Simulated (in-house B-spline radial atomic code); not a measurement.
**Ac⁷⁷⁺: excited configurations in jj coupling**

Aim: the energies of several excited configurations of Ac⁷⁷⁺ above a reference configuration, each from its own self-consistent run.

The numbers are computed with in-house B-spline radial atomic code version 1 (Dirac-Hartree-Fock, average of configuration, Fermi nucleus, basis-set limit), except any that are marked as measured or tabulated.

**1. The atom as given**

| Property | Result |
| --- | --- |
| element | actinium (Z = 89) |
| charge | +77 |
| electrons | 12 |
| configuration | 1s2 2s2 2p6 3s2 |
| Hamiltonian | Dirac-Coulomb |
| nucleus | Fermi, rms radius 5.670 fm |

The run's settings:

```ini
Z = 89
electrons = 12.0
configuration = 1s2 2s2 2p6 3s2
hamiltonian = dirac
method = hf
spin_polarised = False
nucleus = fermi
rms_radius = 5.669742287528599
mass_number = 227
atomic_mass = 227.027750594
speed_of_light = 137.035999084
```

This reference run was done before. Its total energy is -17635.090321 hartree, and its levels are (the highest eight at most):

| orbital | occupation | energy (eV) | <r> (bohr) |
| --- | --- | --- | --- |
| 1s1/2 | 2 | -115062.5 | 0.01432 |
| 2s1/2 | 2 | -27122.2 | 0.05860 |
| 2p1/2 | 2 | -26445.6 | 0.04770 |
| 2p3/2 | 4 | -23095.6 | 0.05710 |
| 3s1/2 | 2 | -11050.4 | 0.1431 |

**2. Run with 1s2 2s1 2p6 3s2 4p-1**

In configurations, a minus sign after the shell means j = l − 1/2 and a plus sign j = l + 1/2; the count of electrons follows.

The settings differ from step 1 so:

```diff
@@ -2,3 +2,3 @@
 electrons = 12.0
-configuration = 1s2 2s2 2p6 3s2
+configuration = 1s2 2s1 2p6 3s2 4p-1
 hamiltonian = dirac
```

Main fields of the result record, rounded:

```text
{
  "status": "converged",
  "iterations": 7,
  "energy [hartree]": {"total": -16854.8111907, "kinetic": 21247.2944682, "nuclear": -39033.2126846, "coulomb": 1088.70691694, "exact_exchange": -157.599891337},
  "breit [hartree]": {"gaunt": 25.85951, "retardation": -2.236166, "frequency_dependence": -0.6834461},
  "qed [hartree]": {"self_energy": 26.9985, "uehling": -6.502854, "wichmann_kroll": 0.3333074},
  "recoil [hartree]": 0.02894451,
  "total_with_corrections [hartree]": -16811.0133862,
  "orbitals [hartree, bohr; first row names the columns]": [
    ["name", "occ", "eps", "<r>"],
    ["1s1/2", 2.0, -4243.2713, 0.014319],
    ["2s1/2", 1.0, -1007.0173, 0.058552],
    ["2p1/2", 2.0, -982.05095, 0.047492],
    ["2p3/2", 4.0, -857.62662, 0.056856],
    ["3s1/2", 2.0, -409.62204, 0.1422],
    ["4p1/2", 1.0, -216.29187, 0.25663]
  ],
  "sum_r [bohr^k]": {"-1": 438.6782, "1": 0.9506243, "2": 0.1477063},
  "energy_minus_base [hartree]": 780.27913,
  "energy_minus_base_with_corrections [hartree]": 777.376486
}
```

Wall time 0.14 s (1 thread, shared host).

energy_minus_base is the energy less that of the reference run.

**3. Run with 1s2 2s2 2p6 3s1 7g-1**

The settings differ from step 2 so:

```diff
@@ -2,3 +2,3 @@
 electrons = 12.0
-configuration = 1s2 2s1 2p6 3s2 4p-1
+configuration = 1s2 2s2 2p6 3s1 7g-1
 hamiltonian = dirac
```

From the record:

```text
{
  "status": "converged",
  "iterations": 7,
  "energy [hartree]": {"total": -17291.5289303, "kinetic": 21897.797894, "nuclear": -40152.2563216, "coulomb": 1138.7313915, "exact_exchange": -175.801894156},
  "breit [hartree]": {"gaunt": 26.9459, "retardation": -2.28613, "frequency_dependence": -0.6701884},
  "qed [hartree]": {"self_energy": 28.2887, "uehling": -6.812112, "wichmann_kroll": 0.3484098},
  "recoil [hartree]": 0.03051674,
  "total_with_corrections [hartree]": -17245.683836,
  "orbitals [hartree, bohr; first row names the columns]": [
    ["name", "occ", "eps", "<r>"],
    ["1s1/2", 2.0, -4236.2283, 0.014318],
    ["2s1/2", 2.0, -1002.7865, 0.058598],
    ["2p1/2", 2.0, -978.46221, 0.047657],
    ["2p3/2", 4.0, -855.08578, 0.057036],
    ["3s1/2", 1.0, -410.77956, 0.14257],
    ["7g7/2", 1.0, -62.522857, 0.80613]
  ],
  "sum_r [bohr^k]": {"-1": 451.257, "1": 1.41799, "2": 0.7890512},
  "energy_minus_base [hartree]": 343.561391,
  "energy_minus_base_with_corrections [hartree]": 342.706036
}
```

Wall time 0.2 s (1 thread, shared host).

**4. 1s2 2s1 2p6 3s2 7g+1**

The settings differ from step 3 so:

```diff
@@ -2,3 +2,3 @@
 electrons = 12.0
-configuration = 1s2 2s2 2p6 3s1 7g-1
+configuration = 1s2 2s1 2p6 3s2 7g+1
 hamiltonian = dirac
```

From the record:

```text
{
  "status": "converged",
  "iterations": 7,
  "energy [hartree]": {"total": -16700.9185978, "kinetic": 21045.5988666, "nuclear": -38640.8556862, "coulomb": 1051.21699194, "exact_exchange": -156.878770136},
  "breit [hartree]": {"gaunt": 25.53765, "retardation": -2.194578, "frequency_dependence": -0.6899901},
  "qed [hartree]": {"self_energy": 26.97111, "uehling": -6.495703, "wichmann_kroll": 0.3328591},
  "recoil [hartree]": 0.0289439,
  "total_with_corrections [hartree]": -16657.4283068,
  "orbitals [hartree, bohr; first row names the columns]": [
    ["name", "occ", "eps", "<r>"],
    ["1s1/2", 2.0, -4247.3722, 0.014318],
    ["2s1/2", 1.0, -1010.336, 0.058529],
    ["2p1/2", 2.0, -985.39002, 0.04748],
    ["2p3/2", 4.0, -860.97541, 0.056829],
    ["3s1/2", 2.0, -412.21076, 0.14203],
    ["7g9/2", 1.0, -62.396837, 0.80813]
  ],
  "sum_r [bohr^k]": {"-1": 434.2696, "1": 1.501639, "2": 0.8112715},
  "energy_minus_base [hartree]": 934.171723,
  "energy_minus_base_with_corrections [hartree]": 930.961566
}
```

It took 0.23 s on 1 thread, shared host.

**5. Configuration 1s2 2s2 2p-2 2p+3 3s2 5d+1**

The settings differ from step 4 so:

```diff
@@ -2,3 +2,3 @@
 electrons = 12.0
-configuration = 1s2 2s1 2p6 3s2 7g+1
+configuration = 1s2 2s2 2p-2 2p+3 3s2 5d+1
 hamiltonian = dirac
```

From the record:

```text
{
  "status": "converged",
  "iterations": 7,
  "energy [hartree]": {"total": -16911.3521957, "kinetic": 21610.4349956, "nuclear": -39427.2423495, "coulomb": 1067.25818303, "exact_exchange": -161.803024841},
  "breit [hartree]": {"gaunt": 25.45245, "retardation": -2.058371, "frequency_dependence": -0.4881293},
  "qed [hartree]": {"self_energy": 28.6092, "uehling": -6.94062, "wichmann_kroll": 0.3545273},
  "recoil [hartree]": 0.03088772,
  "total_with_corrections [hartree]": -16866.3922484,
  "orbitals [hartree, bohr; first row names the columns]": [
    ["name", "occ", "eps", "<r>"],
    ["1s1/2", 2.0, -4245.6547, 0.014313],
    ["2s1/2", 2.0, -1007.4427, 0.058405],
    ["2p1/2", 2.0, -984.9301, 0.047485],
    ["2p3/2", 3.0, -860.81434, 0.056813],
    ["3s1/2", 2.0, -411.27603, 0.14213],
    ["5d5/2", 1.0, -124.8469, 0.42901]
  ],
  "sum_r [bohr^k]": {"-1": 443.113, "1": 1.12411, "2": 0.2818298},
  "energy_minus_base [hartree]": 723.738125,
  "energy_minus_base_with_corrections [hartree]": 721.997624
}
```

It took 0.18 s on 1 thread, shared host.

**6. 1s2 2s1 2p6 3s2 7d-1**

The settings differ from step 5 so:

```diff
@@ -2,3 +2,3 @@
 electrons = 12.0
-configuration = 1s2 2s2 2p-2 2p+3 3s2 5d+1
+configuration = 1s2 2s1 2p6 3s2 7d-1
 hamiltonian = dirac
```

From the record:

```text
{
  "status": "converged",
  "iterations": 7,
  "energy [hartree]": {"total": -16702.4672122, "kinetic": 21049.1414244, "nuclear": -38645.9931907, "coulomb": 1051.34669486, "exact_exchange": -156.962140847},
  "breit [hartree]": {"gaunt": 25.56178, "retardation": -2.19914, "frequency_dependence": -0.6897097},
  "qed [hartree]": {"self_energy": 26.97067, "uehling": -6.495583, "wichmann_kroll": 0.3328533},
  "recoil [hartree]": 0.02891827,
  "total_with_corrections [hartree]": -16658.957417,
  "orbitals [hartree, bohr; first row names the columns]": [
    ["name", "occ", "eps", "<r>"],
    ["1s1/2", 2.0, -4247.313, 0.014318],
    ["2s1/2", 1.0, -1010.3268, 0.058532],
    ["2p1/2", 2.0, -985.37694, 0.047483],
    ["2p3/2", 4.0, -860.95894, 0.056832],
    ["3s1/2", 2.0, -412.2974, 0.14205],
    ["7d3/2", 1.0, -63.945494, 0.87496]
  ],
  "sum_r [bohr^k]": {"-1": 434.3273, "1": 1.568509, "2": 0.9342273},
  "energy_minus_base [hartree]": 932.623109,
  "energy_minus_base_with_corrections [hartree]": 929.432456
}
```

It took 0.19 s on 1 thread, shared host.

**7. The excitation energies**

| net move | configuration | energy above the reference (eV) | with Breit, QED, recoil (eV) | largest <r> (bohr) |
| --- | --- | --- | --- | --- |
| 3s → 7g7/2 | 1s2 2s2 2p6 3s1 7g-1 | 9348.78 | 9325.51 | 0.806 |
| 2p3/2 → 5d5/2 | 1s2 2s2 2p-2 2p+3 3s2 5d+1 | 19693.9 | 19646.6 | 0.429 |
| 2s → 4p1/2 | 1s2 2s1 2p6 3s2 4p-1 | 21232.5 | 21153.5 | 0.257 |
| 2s → 7d3/2 | 1s2 2s1 2p6 3s2 7d-1 | 25378.0 | 25291.1 | 0.875 |
| 2s → 7g9/2 | 1s2 2s1 2p6 3s2 7g+1 | 25420.1 | 25332.8 | 0.808 |

**Reading.** The energies run from 9348.78 eV (3s → 7g7/2) to 25420.1 eV (2s → 7g9/2). 4 of them lie more than 2 % above the ionisation threshold that Koopmans' theorem gives (11050.4 eV), where such states can decay by emitting an electron. These are averages over configurations, without correlation, not spectroscopic levels.
